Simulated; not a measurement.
# BF2 (SMILES F[B]F) at UHF/3-21G

Aim: the electronic atomisation energy of BF2 at UHF/3-21G, from 3 runs. 

Program for the calculation: unnamed code.

39 further runs of the same task are left out: 39 set aside as unsound or not needed.

## Step 1: The structure to begin with

BF2 has 3 atoms, charge 0, and is taken as a doublet. SMILES: `F[B]F`. The coordinates come from a PBE0-D4/def2-TZVP relaxation.

Bond lengths: F1–B2 1.306 Å, B2–F3 1.306 Å. Angles: F1–B2–F3 121.1°.

## Step 2: The energy at UHF/3-21G

run.yaml

```yaml
crystal:
  periodic: [false, false, false]
  atoms:
    - {symbol: F, position_ang: [0.513100, -1.044300, 0.160000]}
    - {symbol: B, position_ang: [0.279000, 0.240500, 0.181300]}
    - {symbol: F, position_ang: [-0.802900, 0.738900, -0.354600]}
basis:
  gaussian:
    orbitals: 3-21G.json
magnetization:
  spin_polarized: true
  initial_magnetization: 1
output: {orbitals: {seedname: orbitals}}
hamiltonian:
  xc: hf
accuracy: high
```

The basis set 3-21G is read from a file made from the Basis Set Exchange's data (not shown).

Started as:

```sh
$ dft run run.yaml --threads 1 --pin off --max-ram 3480MiB --events-out events.jsonl --progress --plain --runs-dir runs
```

Log:

```text
Warning: RAYON_NUM_THREADS=1 ignored (pool sized by the plan → 1); use --threads N
Functional definition: HF
  name "HF"
  exchange = exact_x
  correlation = 0
522 factors; integrals over basis functions are off by at most 3.1e-9 eV
mean field evaluation 1: about -6050.2563 eV, gradient 1.9e1 eV
mean field evaluation 2: about -6050.2760 eV, gradient 1.9e1 eV
mean field evaluation 4: about -6052.0320 eV, gradient 1.9e0 eV
mean field evaluation 8: about -6052.0906 eV, gradient 2.8e-1 eV
mean field evaluation 16: about -6052.0917 eV, gradient 4.9e-8 eV
mean field -6052.09168262 eV, -222.4102670812 hartree, gradient 4.9e-8 eV, S^2 0.752498; 0 other end points of the search recorded, 0 dependent functions left out
reference -6052.09168262 eV, -222.4102670812 hartree; 12, 11 occupied and 15, 16 virtual orbitals, 522 factors
Total energy: -6052.09168262 eV, -222.4102670812 hartree
```

Wall time 0.14 s (1 thread of Arm Neoverse V2, shared host).

## Step 3: The B atom at the same level

in.yaml

```yaml
crystal:
  periodic: [false, false, false]
  atoms:
    - {symbol: B, position_ang: [0.000000, 0.000000, 0.000000]}
basis:
  gaussian:
    orbitals: 3-21G.json
magnetization:
  spin_polarized: true
  initial_magnetization: 1
hamiltonian:
  xc: hf
accuracy: high
```

The basis set 3-21G is read from a file made from the Basis Set Exchange's data (not shown).

Run the same way, it converges to -24.38976 Eh (log not shown).

## Step 4: The F atom at the same level

job.yaml

```yaml
basis:
  gaussian: {orbitals: 3-21G.json}
crystal:
  periodic: [false, false, false]
  atoms:
    - {symbol: F, position_ang: [0.000000, 0.000000, 0.000000]}
magnetization: {spin_polarized: true, initial_magnetization: 1}
hamiltonian: {xc: hf}
accuracy: high
```

The basis set 3-21G is read from a file made from the Basis Set Exchange's data (not shown).

Run the same way, it converges to -98.84501 Eh (log not shown).

## Step 5: What came out

At UHF/3-21G:

| quantity | value |
| --- | --- |
| molecule: total energy | -222.41027 Eh |
| molecule: HOMO energy (highest over α and β) | -10.97 eV |
| molecule: LUMO energy (lowest over α and β) | 2.50 eV |
| molecule: ⟨S²⟩ | 0.752 |
| B atom: total energy | -24.38976 Eh |
| B atom: ⟨S²⟩ | 0.750 |
| F atom: total energy | -98.84501 Eh |
| F atom: ⟨S²⟩ | 0.750 |
| electronic atomisation energy | 8.993 eV |

What this shows: Taking the molecule apart into free atoms costs 8.99 eV (207 kcal/mol), before zero-point energy and without spin-orbit coupling. Hartree–Fock lacks the correlation of the bonding pairs, which as a rule makes this value much too low; in minimal bases other errors can mask that. The basis has no polarisation functions, which makes bonds too weak.
